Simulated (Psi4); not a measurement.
# SnH3Cl (SMILES [Cl][SnH3]): BLYP/def2-SVP (core potential)

Aim: the vertical singlet–triplet gap of SnH3Cl at BLYP/def2-SVP (core potential), from 2 runs. The job is set up through a QCSchema input.

Program for the calculation: Psi4 1.11.

12 further runs of the same task are left out: 12 that didn't finish.

**1. The structure to begin with**

SnH3Cl: 5 atoms, total charge 0, spin state singlet. As SMILES, `[Cl][SnH3]`. The coordinates come from a PBE0-D4/def2-TZVP relaxation.

Bond lengths: Cl1–Sn2 2.334 Å, Sn2–H3 1.700 Å, Sn2–H4 1.700 Å, Sn2–H5 1.700 Å. Angles: Cl1–Sn2–H3 106.1°, Cl1–Sn2–H4 106.1°, Cl1–Sn2–H5 106.1°, H3–Sn2–H4 112.7°, H3–Sn2–H5 112.7°, H4–Sn2–H5 112.7°.

**2. Energy and forces at BLYP/def2-SVP (core potential)**

input.json reads:

```json
{
 "schema_name": "qcschema_input",
 "schema_version": 1,
 "molecule": {
  "schema_name": "qcschema_molecule",
  "schema_version": 2,
  "symbols": ["Cl", "Sn", "H", "H", "H"],
  "geometry": [-3.47596223, 0.62814496, 1.94622894, 0.31917474, -0.08409281, -0.1842483, -0.227712, 0.68578161, -3.25486428, 0.98775985, -3.201574, 0.20994857, 2.49103698, 1.83284537, 1.20451143],
  "molecular_charge": 0,
  "molecular_multiplicity": 1,
  "fix_symmetry": "c1"
 },
 "driver": "gradient",
 "model": {
  "method": "blyp",
  "basis": "def2-SVP"
 },
 "keywords": {
  "puream": true,
  "e_convergence": 1e-09,
  "d_convergence": 1e-08,
  "scf_type": "pk",
  "dft_radial_points": 99,
  "dft_spherical_points": 590,
  "scf_properties": ["DIPOLE", "QUADRUPOLE", "LOWDIN_CHARGES"]
 }
}
```

The run is started by

```bash
psi4 --qcschema input.json -n 1 --memory 1600MB
```

stdout:

```text
[...]
    !!!  WARNING: ECP capability is in beta. Please check occupations closely.  !!!
[...]
  Running in c1 symmetry.
[...]
  Nuclear repulsion =  114.226497034569718
[...]
  Multiplicity = 1
[...]
  Nalpha       = 21
  Nbeta        = 21
[...]
    Number of basis functions: 59
[...]
   @RKS iter   1:  -676.00727845477911   -1.15348e+00   6.11574e-03 ADIIS/DIIS
[...]
   @RKS iter  11:  -676.09023315203683   -1.13687e-13   1.68114e-09 DIIS
[...]
    Orbital Energies [Eh]
    ---------------------
    Doubly Occupied:
       1A   -100.677088     2A     -9.143570     3A     -6.980528
       4A     -6.972516     5A     -6.972516     6A     -4.921206
       7A     -3.303181     8A     -3.298195     9A     -3.298195
      10A     -0.967023    11A     -0.962046    12A     -0.962045
      13A     -0.957828    14A     -0.957828    15A     -0.706164
      16A     -0.476681    17A     -0.311790    18A     -0.311784
      19A     -0.309771    20A     -0.249851    21A     -0.249849
[...]
  @RKS Final Energy:  -676.09023315203683
   => Energetics <=
    Nuclear Repulsion Energy =            114.2264970345697179
    One-Electron Energy =               -1241.1550957496517640
    Two-Electron Energy =                 498.1752082446120653
    DFT Exchange-Correlation Energy =     -47.3368426815669494
    Empirical Dispersion Energy =           0.0000000000000000
    VV10 Nonlocal Energy =                  0.0000000000000000
    Total Energy =                       -676.0902331520368307
[...]
 Multipole Moments:
 ------------------------------------------------------------------------------------
     Multipole            Electronic (a.u.)      Nuclear  (a.u.)        Total (a.u.)
 ------------------------------------------------------------------------------------
 L = 1.  Multiply by 2.5417464519 to convert [e a0] to [Debye]
 Dipole X            :         28.2794172          -27.5373016            0.7421156
 Dipole Y            :         -5.3069964            5.1677866           -0.1392098
 Dipole Z            :        -15.8751092           15.4585340           -0.4165752
 Magnitude           :                                                    0.8623513
 L = 2.  Multiply by 1.3450342976 to convert [e a0^2] to [Debye ang]
 Quadrupole XX       :       -206.2277460          176.1843584          -30.0433876
 Quadrupole XY       :         30.5208971          -30.3817053            0.1391918
[...]
  -Total Gradient:
     Atom            X                  Y                   Z
    ------   -----------------  -----------------  -----------------
       1        0.016124759879    -0.003027159879    -0.009052671105
       2       -0.008177115617     0.001551875390     0.004592104133
       3        0.000470502551    -0.001676448184     0.007774578467
       4       -0.002419868492     0.007561808377    -0.000470704738
       5       -0.006002221119    -0.004409752278    -0.002841089816
[...]
```

The result, in JSON:

```text
{
 "driver": "gradient",
 "model": {
  "method": "blyp",
  "basis": "def2-SVP"
 },
 "success": true,
 "return_result": [0.016124759879466877, -0.0030271598792836717, -0.009052671104705798, -0.0081771156167229, 0.0015518753896233174, 0.004592104133423411, 0.0004705025513935153, -0.0016764481838081116, 0.007774578466801879, -0.002419868492073547, 0.007561808376895296, -0.0004707047382211532, -0.006002221118922735, -0.004409752277829096, -0.002841089815673402],
 "properties": {
  "calcinfo_nbasis": 59,
  "calcinfo_nmo": 59,
  "calcinfo_nalpha": 21,
  "calcinfo_nbeta": 21,
  "calcinfo_natom": 5,
  "nuclear_repulsion_energy": 114.22649703456972,
  "return_energy": -676.0902331520368,
  "return_gradient": [0.016124759879466877, -0.0030271598792836717, -0.009052671104705798, -0.0081771156167229, 0.0015518753896233174, 0.004592104133423411, 0.0004705025513935153, -0.0016764481838081116, 0.007774578466801879, -0.002419868492073547, 0.007561808376895296, -0.0004707047382211532, -0.006002221118922735, -0.004409752277829096, -0.002841089815673402],
  "scf_one_electron_energy": -1241.1550957496518,
  "scf_two_electron_energy": 498.17520824461207,
  "scf_xc_energy": -47.33684268156695,
  "scf_dipole_moment": [0.7421155840926552, -0.13920978173993692, -0.4165751663805004],
  "scf_total_energy": -676.0902331520368,
  "scf_total_gradient": [0.016124759879466877, -0.0030271598792836717, -0.009052671104705798, -0.0081771156167229, 0.0015518753896233174, 0.004592104133423411, 0.0004705025513935153, -0.0016764481838081116, 0.007774578466801879, -0.002419868492073547, 0.007561808376895296, -0.0004707047382211532, -0.006002221118922735, -0.004409752277829096, -0.002841089815673402],
  "scf_iterations": 11
 }
}
```

Run time: 5.1 s. Hardware: 1 thread of AMD EPYC 9R45 (Zen 5), shared host; peak memory 0.65 GiB.

**3. The triplet**

job.json reads:

```json
{
  "schema_name": "qcschema_input",
  "schema_version": 1,
  "molecule": {
    "schema_name": "qcschema_molecule",
    "schema_version": 2,
    "symbols": ["Cl", "Sn", "H", "H", "H"],
    "geometry": [-3.47596223, 0.62814496, 1.94622894, 0.31917474, -0.08409281, -0.1842483, -0.227712, 0.68578161, -3.25486428, 0.98775985, -3.201574, 0.20994857, 2.49103698, 1.83284537, 1.20451143],
    "molecular_charge": 0,
    "molecular_multiplicity": 3,
    "fix_symmetry": "c1"
  },
  "driver": "gradient",
  "model": {
    "method": "blyp",
    "basis": "def2-SVP"
  },
  "keywords": {
    "reference": "uks",
    "puream": true,
    "e_convergence": 1e-09,
    "d_convergence": 1e-06,
    "scf_type": "pk",
    "dft_radial_points": 99,
    "dft_spherical_points": 590,
    "maxiter": 100,
    "soscf": true,
    "soscf_start_convergence": 0.001
  }
}
```

The run is started by

```bash
psi4 --qcschema job.json -n 1 --memory 1600MB
```

stdout, cut to the lines that bear on the results:

```text
[...]
    !!!  WARNING: ECP capability is in beta. Please check occupations closely.  !!!
[...]
  Running in c1 symmetry.
[...]
  Nuclear repulsion =  114.226497034569718
[...]
  Multiplicity = 3
[...]
  Nalpha       = 22
  Nbeta        = 20
[...]
    Number of basis functions: 59
[...]
   @UKS iter   1:  -675.71827874177268   -8.64483e-01   7.18598e-03 ADIIS/DIIS
[...]
   @UKS iter  40:  -675.88238997432700   -5.77984e-10   2.66954e-07 SOKS, nmicro=conv
[...]
   @S^2 Observed:                2.004075359E+00
[...]
  @UKS Final Energy:  -675.88238997432700
   => Energetics <=
    Nuclear Repulsion Energy =            114.2264970345697179
    One-Electron Energy =               -1240.6146988783407323
    Two-Electron Energy =                 497.8020778461599321
    DFT Exchange-Correlation Energy =     -47.2962659767159508
    Empirical Dispersion Energy =           0.0000000000000000
    VV10 Nonlocal Energy =                  0.0000000000000000
    Total Energy =                       -675.8823899743269976
[...]
 Multipole Moments:
 ------------------------------------------------------------------------------------
     Multipole            Electronic (a.u.)      Nuclear  (a.u.)        Total (a.u.)
 ------------------------------------------------------------------------------------
 L = 1.  Multiply by 2.5417464519 to convert [e a0] to [Debye]
 Dipole X            :         27.8193374          -27.5373016            0.2820358
 Dipole Y            :         -4.3846034            5.1677866            0.7831832
 Dipole Z            :        -15.8298481           15.4585340           -0.3713141
 Magnitude           :                                                    0.9114791
[...]
  -Total Gradient:
     Atom            X                  Y                   Z
    ------   -----------------  -----------------  -----------------
       1        0.090253130834    -0.018552160149    -0.050254660571
       2       -0.040767247086     0.010512154526     0.022173063291
       3       -0.013517872840    -0.005989862066     0.017993988578
       4       -0.015481320694     0.022947243754     0.003520074556
       5       -0.020489859629    -0.008916451104     0.006569126926
[...]
```

The result, in JSON:

```text
{
 "driver": "gradient",
 "model": {
  "method": "blyp",
  "basis": "def2-SVP"
 },
 "success": true,
 "return_result": [0.09025313083370226, -0.018552160148819625, -0.050254660570990525, -0.04076724708551489, 0.010512154525516338, 0.022173063290809123, -0.013517872840303959, -0.005989862065585026, 0.017993988578164435, -0.015481320693996785, 0.022947243754090227, 0.0035200745564324676, -0.02048985962899845, -0.008916451103724285, 0.0065691269261899665],
 "properties": {
  "calcinfo_nbasis": 59,
  "calcinfo_nmo": 59,
  "calcinfo_nalpha": 22,
  "calcinfo_nbeta": 20,
  "calcinfo_natom": 5,
  "nuclear_repulsion_energy": 114.22649703456972,
  "return_energy": -675.882389974327,
  "return_gradient": [0.09025313083370226, -0.018552160148819625, -0.050254660570990525, -0.04076724708551489, 0.010512154525516338, 0.022173063290809123, -0.013517872840303959, -0.005989862065585026, 0.017993988578164435, -0.015481320693996785, 0.022947243754090227, 0.0035200745564324676, -0.02048985962899845, -0.008916451103724285, 0.0065691269261899665],
  "scf_one_electron_energy": -1240.6146988783407,
  "scf_two_electron_energy": 497.80207784615993,
  "scf_xc_energy": -47.29626597671595,
  "scf_dipole_moment": [0.28203577544597636, 0.7831831638851368, -0.37131411192267727],
  "scf_total_energy": -675.882389974327,
  "scf_total_gradient": [0.09025313083370226, -0.018552160148819625, -0.050254660570990525, -0.04076724708551489, 0.010512154525516338, 0.022173063290809123, -0.013517872840303959, -0.005989862065585026, 0.017993988578164435, -0.015481320693996785, 0.022947243754090227, 0.0035200745564324676, -0.02048985962899845, -0.008916451103724285, 0.0065691269261899665],
  "scf_iterations": 40
 }
}
```

It took 61 s on 1 thread of AMD EPYC 9R45 (Zen 5), shared host; peak memory 0.65 GiB.

**4. Results**

At BLYP/def2-SVP (core potential):

| quantity | value |
| --- | --- |
| singlet: total energy | -676.09023 Eh |
| singlet: dipole moment | 2.19 D |
| singlet: HOMO energy | -6.80 eV |
| singlet: LUMO energy | -1.33 eV |
| singlet: HOMO–LUMO gap | 5.47 eV |
| singlet: largest force on an atom | 0.964 eV/Å |
| triplet: total energy | -675.88239 Eh |
| triplet: dipole moment | 2.32 D |
| triplet: HOMO energy (highest over α and β) | -1.69 eV |
| triplet: ⟨S²⟩ | 2.004 |
| triplet: largest force on an atom | 5.397 eV/Å |
| vertical energy of the triplet above the singlet | 5.656 eV |

In words: At this shape the triplet lies 5.66 eV (546 kJ/mol) above the singlet. The largest force (singlet) is 0.96 eV/Å: the shape isn't a stationary point for this species at this level.
